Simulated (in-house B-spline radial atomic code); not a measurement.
**Mt⁵⁺: a fraction of an electron moved 6p → 6d**

Aim: the energy of Mt⁵⁺ as a fraction of an electron is moved 6p → 6d, to see how far it bends away from a straight line.

Method: scalar-relativistic (spin-free one-electron X2C) BP86, spin-polarised, spherical fractional occupations, Fermi nucleus, basis-set limit. Code: in-house B-spline radial atomic code version 1.

**1. The system**

| Item | Value |
| --- | --- |
| element | meitnerium (Z = 109) |
| charge | +5 |
| electrons | 104 |
| configuration | [Rn] 5f14 6d4 |
| Hamiltonian | scalar-relativistic (X2C) |
| nucleus | Fermi, rms radius 6.020 fm |

Outer shells as boxes (Hund's rule):

[Rn] 5f14 6d4
```
[Rn] core
5f [↑↓][↑↓][↑↓][↑↓][↑↓][↑↓][↑↓]
6d [↑ ][↑ ][↑ ][↑ ][  ]
```

Where spins are not typed, each open shell is filled with up spins first.

**2. The start, at fraction 0**

Settings, as recorded:

```ini
Z = 109
electrons = 104.0
configuration = [Rn] 5f14 6d4
hamiltonian = x2c
method = b88,p86
spin_polarised = True
nucleus = fermi
rms_radius = 6.019619753085271
mass_number = 277
atomic_mass = 277.153525
speed_of_light = 137.035999084
```

Results of the run (chosen fields of its result record, rounded):

```text
{
  "status": "converged",
  "scf [iteration, energy, orbital gradient]": [
    [1, -43673.8684255, 2.81],
    [2, -43682.141007, 0.373],
    [3, -43684.5748192, 0.135],
    [4, -43684.6924085, 0.0487],
    [5, -43684.7039719, 0.0141],
    [6, -43684.7058123, 0.00145],
    [7, -43684.70584, 0.000701],
    [8, -43684.7058504, 1.6e-05],
    [9, -43684.7058505, 3.37e-06],
    [10, -43684.7058505, 1.47e-07]
  ],
  "energy [hartree]": {"total": -43684.7058504, "kinetic": 60588.3096607, "nuclear": -119191.698061, "coulomb": 15600.8220397, "xc": -682.139490286},
  "orbitals [hartree, bohr; first row names the columns]": [
    ["name", "occ", "eps", "<r>", "<r^2>", "<1/r>", "r_max"],
    ["1s up", 1.0, -6521.8605, 0.0092876, 0.00013041, 215.42, 0.004517],
    ["1s down", 1.0, -6521.8608, 0.0092876, 0.00013041, 215.42, 0.004517],
    ["2s up", 1.0, -1310.3112, 0.042108, 0.0021822, 53.508, 0.035907],
    ["2s down", 1.0, -1310.3054, 0.042108, 0.0021822, 53.508, 0.035907],
    ["2p up", 3.0, -1020.051, 0.041878, 0.0021784, 31.565, 0.031837],
    ["2p down", 3.0, -1020.0457, 0.041877, 0.0021784, 31.565, 0.031837],
    ["3s up", 1.0, -349.9406, 0.11197, 0.014539, 18.04, 0.10444],
    ["3s down", 1.0, -349.93856, 0.11197, 0.014539, 18.04, 0.10444],
    ["3p up", 3.0, -271.92253, 0.11981, 0.016806, 12.363, 0.11088],
    ["3p down", 3.0, -271.92044, 0.11981, 0.016805, 12.363, 0.11088],
    ["3d up", 5.0, -215.39669, 0.11184, 0.014617, 10.711, 0.092329],
    ["3d down", 5.0, -215.39266, 0.11184, 0.014617, 10.711, 0.092331],
    ["4s up", 1.0, -99.751785, 0.24069, 0.065644, 7.4466, 0.23178],
    ["4s down", 1.0, -99.747105, 0.24069, 0.065645, 7.4464, 0.23178],
    ["4p up", 3.0, -74.319988, 0.26592, 0.08051, 5.5411, 0.2549],
    ["4p down", 3.0, -74.315834, 0.26592, 0.080508, 5.541, 0.2549],
    ["4d up", 5.0, -53.129913, 0.27703, 0.088273, 4.8187, 0.25954],
    ["4d down", 5.0, -53.124963, 0.27702, 0.088269, 4.8187, 0.25955],
    ["5s up", 1.0, -26.580456, 0.47928, 0.25717, 3.3422, 0.46397],
    ["5s down", 1.0, -26.569235, 0.47931, 0.25721, 3.3421, 0.46395],
    ["5p up", 3.0, -18.133946, 0.54711, 0.33622, 2.5879, 0.52379],
    ["5p down", 3.0, -18.124035, 0.54715, 0.33624, 2.5875, 0.52384],
    ["4f up", 7.0, -33.990631, 0.26429, 0.080628, 4.4354, 0.21918],
    ["4f down", 7.0, -33.985924, 0.26428, 0.08062, 4.4355, 0.21918],
    ["5d up", 5.0, -10.613878, 0.62591, 0.44417, 2.1527, 0.58193],
    ["5d down", 5.0, -10.604156, 0.6256, 0.44357, 2.1532, 0.58204],
    ["6s up", 1.0, -6.2447797, 1.0002, 1.1142, 1.424, 0.93493],
    ["6s down", 1.0, -6.1975938, 0.99426, 1.1007, 1.4351, 0.93214],
    ["6p up", 3.0, -4.0460993, 1.2278, 1.6823, 1.0735, 1.1232],
    ["6p down", 3.0, -3.9601491, 1.2176, 1.6555, 1.0858, 1.1157],
    ["5f up", 7.0, -3.9858227, 0.77501, 0.70244, 1.6804, 0.65534],
    ["5f down", 7.0, -3.9642706, 0.77013, 0.69215, 1.6884, 0.65494],
    ["6d up", 4.0, -2.2121311, 1.6453, 3.0378, 0.77215, 1.4555]
  ],
  "sum_r [bohr^k]": {"-1": 1182.774, "1": 48.18882, "2": 44.03158}
}
```

Wall time 0.37 s (1 thread, shared host).

**3. 0.125 electron moved 6p → 6d**

The settings differ from step 2 so:

```diff
@@ -2,3 +2,3 @@
 electrons = 104.0
-configuration = [Rn] 5f14 6d4
+configuration = [Xe] 4f14 5d10 5f14 6s2 6p5.875 6d4.125
 hamiltonian = x2c
```

Result record:

```text
{
  "status": "converged",
  "iterations": 10,
  "energy [hartree]": {"total": -43684.487529, "kinetic": 60587.9604752, "nuclear": -119189.773438, "coulomb": 15599.4519332, "xc": -682.126499676},
  "orbitals [hartree, bohr; first row names the columns]": [
    ["name", "occ", "eps", "<r>"],
    ["1s up", 1.0, -6521.8779, 0.0092876],
    ["1s down", 1.0, -6521.8778, 0.0092876],
    ["2s up", 1.0, -1310.3262, 0.042108],
    ["2s down", 1.0, -1310.3199, 0.042108],
    ["2p up", 3.0, -1020.066, 0.041878],
    ["2p down", 3.0, -1020.0602, 0.041877],
    ["3s up", 1.0, -349.95464, 0.11197],
    ["3s down", 1.0, -349.9523, 0.11197],
    ["3p up", 3.0, -271.93658, 0.11981],
    ["3p down", 3.0, -271.93418, 0.11981],
    ["3d up", 5.0, -215.41065, 0.11184],
    ["3d down", 5.0, -215.40625, 0.11184],
    ["4s up", 1.0, -99.765885, 0.24069],
    ["4s down", 1.0, -99.760703, 0.24069],
    ["4p up", 3.0, -74.334081, 0.26592],
    ["4p down", 3.0, -74.329435, 0.26592],
    ["4d up", 5.0, -53.143987, 0.27703],
    ["4d down", 5.0, -53.138493, 0.27702],
    ["5s up", 1.0, -26.594624, 0.47928],
    ["5s down", 1.0, -26.582319, 0.47931],
    ["5p up", 3.0, -18.148048, 0.54711],
    ["5p down", 3.0, -18.137171, 0.54715],
    ["4f up", 7.0, -34.004652, 0.26429],
    ["4f down", 7.0, -33.999429, 0.26428],
    ["5d up", 5.0, -10.627908, 0.6259],
    ["5d down", 5.0, -10.617024, 0.62554],
    ["5f up", 7.0, -3.9995386, 0.77484],
    ["5f down", 7.0, -3.975638, 0.76965],
    ["6s up", 1.0, -6.2580293, 0.99996],
    ["6s down", 1.0, -6.2059549, 0.99377],
    ["6p up", 3.0, -4.0577127, 1.227],
    ["6p down", 2.875, -3.9653079, 1.2167],
    ["6d up", 4.125, -2.2201898, 1.6425]
  ],
  "sum_r [bohr^k]": {"-1": 1182.756, "1": 48.22027, "2": 44.1355},
  "energy_minus_base [hartree]": 0.218321484
}
```

Wall time 0.24 s (1 thread, shared host).

energy_minus_base is the energy less that of the reference run.

**4. 0.25 electron moved 6p → 6d**

The settings differ from step 3 so:

```diff
@@ -2,3 +2,3 @@
 electrons = 104.0
-configuration = [Xe] 4f14 5d10 5f14 6s2 6p5.875 6d4.125
+configuration = [Xe] 4f14 5d10 5f14 6s2 6p5.75 6d4.25
 hamiltonian = x2c
```

Result record:

```text
{
  "status": "converged",
  "iterations": 10,
  "energy [hartree]": {"total": -43684.2695728, "kinetic": 60587.6110581, "nuclear": -119187.856948, "coulomb": 15598.0908655, "xc": -682.114548531},
  "orbitals [hartree, bohr; first row names the columns]": [
    ["name", "occ", "eps", "<r>"],
    ["1s up", 1.0, -6521.8952, 0.0092876],
    ["1s down", 1.0, -6521.8947, 0.0092876],
    ["2s up", 1.0, -1310.341, 0.042108],
    ["2s down", 1.0, -1310.3343, 0.042108],
    ["2p up", 3.0, -1020.081, 0.041878],
    ["2p down", 3.0, -1020.0746, 0.041877],
    ["3s up", 1.0, -349.96858, 0.11197],
    ["3s down", 1.0, -349.96596, 0.11197],
    ["3p up", 3.0, -271.95054, 0.11981],
    ["3p down", 3.0, -271.94783, 0.11981],
    ["3d up", 5.0, -215.42452, 0.11184],
    ["3d down", 5.0, -215.41975, 0.11184],
    ["4s up", 1.0, -99.779899, 0.24069],
    ["4s down", 1.0, -99.774212, 0.24069],
    ["4p up", 3.0, -74.348089, 0.26592],
    ["4p down", 3.0, -74.342948, 0.26592],
    ["4d up", 5.0, -53.157975, 0.27703],
    ["4d down", 5.0, -53.151935, 0.27702],
    ["5s up", 1.0, -26.608712, 0.47928],
    ["5s down", 1.0, -26.595315, 0.47931],
    ["5p up", 3.0, -18.162071, 0.54711],
    ["5p down", 3.0, -18.15022, 0.54714],
    ["4f up", 7.0, -34.018588, 0.26429],
    ["4f down", 7.0, -34.012846, 0.26428],
    ["5d up", 5.0, -10.641859, 0.6259],
    ["5d down", 5.0, -10.629803, 0.62548],
    ["5f up", 7.0, -4.0131767, 0.77466],
    ["5f down", 7.0, -3.9869114, 0.76917],
    ["6s up", 1.0, -6.2712011, 0.99973],
    ["6s down", 1.0, -6.2142014, 0.99328],
    ["6p up", 3.0, -4.0692468, 1.2262],
    ["6p down", 2.75, -3.9703496, 1.2158],
    ["6d up", 4.25, -2.2281774, 1.6398]
  ],
  "sum_r [bohr^k]": {"-1": 1182.739, "1": 48.25139, "2": 44.23806},
  "energy_minus_base [hartree]": 0.436277631
}
```

Wall time 0.24 s (1 thread, shared host).

**5. 0.375 electron moved 6p → 6d**

The settings differ from step 4 so:

```diff
@@ -2,3 +2,3 @@
 electrons = 104.0
-configuration = [Xe] 4f14 5d10 5f14 6s2 6p5.75 6d4.25
+configuration = [Xe] 4f14 5d10 5f14 6s2 6p5.625 6d4.375
 hamiltonian = x2c
```

Result record:

```text
{
  "status": "converged",
  "iterations": 10,
  "energy [hartree]": {"total": -43684.0519879, "kinetic": 60587.2614238, "nuclear": -119185.948507, "coulomb": 15596.738734, "xc": -682.103639019},
  "orbitals [hartree, bohr; first row names the columns]": [
    ["name", "occ", "eps", "<r>"],
    ["1s up", 1.0, -6521.9125, 0.0092876],
    ["1s down", 1.0, -6521.9116, 0.0092876],
    ["2s up", 1.0, -1310.3558, 0.042108],
    ["2s down", 1.0, -1310.3486, 0.042108],
    ["2p up", 3.0, -1020.0958, 0.041878],
    ["2p down", 3.0, -1020.0889, 0.041877],
    ["3s up", 1.0, -349.98245, 0.11197],
    ["3s down", 1.0, -349.97952, 0.11197],
    ["3p up", 3.0, -271.96441, 0.11981],
    ["3p down", 3.0, -271.96139, 0.11981],
    ["3d up", 5.0, -215.4383, 0.11184],
    ["3d down", 5.0, -215.43317, 0.11184],
    ["4s up", 1.0, -99.793829, 0.24069],
    ["4s down", 1.0, -99.787633, 0.24069],
    ["4p up", 3.0, -74.362012, 0.26592],
    ["4p down", 3.0, -74.356373, 0.26591],
    ["4d up", 5.0, -53.171878, 0.27703],
    ["4d down", 5.0, -53.165289, 0.27702],
    ["5s up", 1.0, -26.622721, 0.47927],
    ["5s down", 1.0, -26.608225, 0.47931],
    ["5p up", 3.0, -18.176016, 0.54711],
    ["5p down", 3.0, -18.163183, 0.54713],
    ["4f up", 7.0, -34.032439, 0.26429],
    ["4f down", 7.0, -34.026175, 0.26428],
    ["5d up", 5.0, -10.655733, 0.62589],
    ["5d down", 5.0, -10.642494, 0.62542],
    ["5f up", 7.0, -4.0267383, 0.77449],
    ["5f down", 7.0, -3.9980916, 0.76869],
    ["6s up", 1.0, -6.2842962, 0.9995],
    ["6s down", 1.0, -6.2223335, 0.99279],
    ["6p up", 3.0, -4.0807031, 1.2254],
    ["6p down", 2.625, -3.9752733, 1.2149],
    ["6d up", 4.375, -2.236096, 1.6371]
  ],
  "sum_r [bohr^k]": {"-1": 1182.721, "1": 48.2822, "2": 44.33929},
  "energy_minus_base [hartree]": 0.653862513
}
```

It took 0.24 s on 1 thread, shared host.

(Part 1 of 2 ends here.)
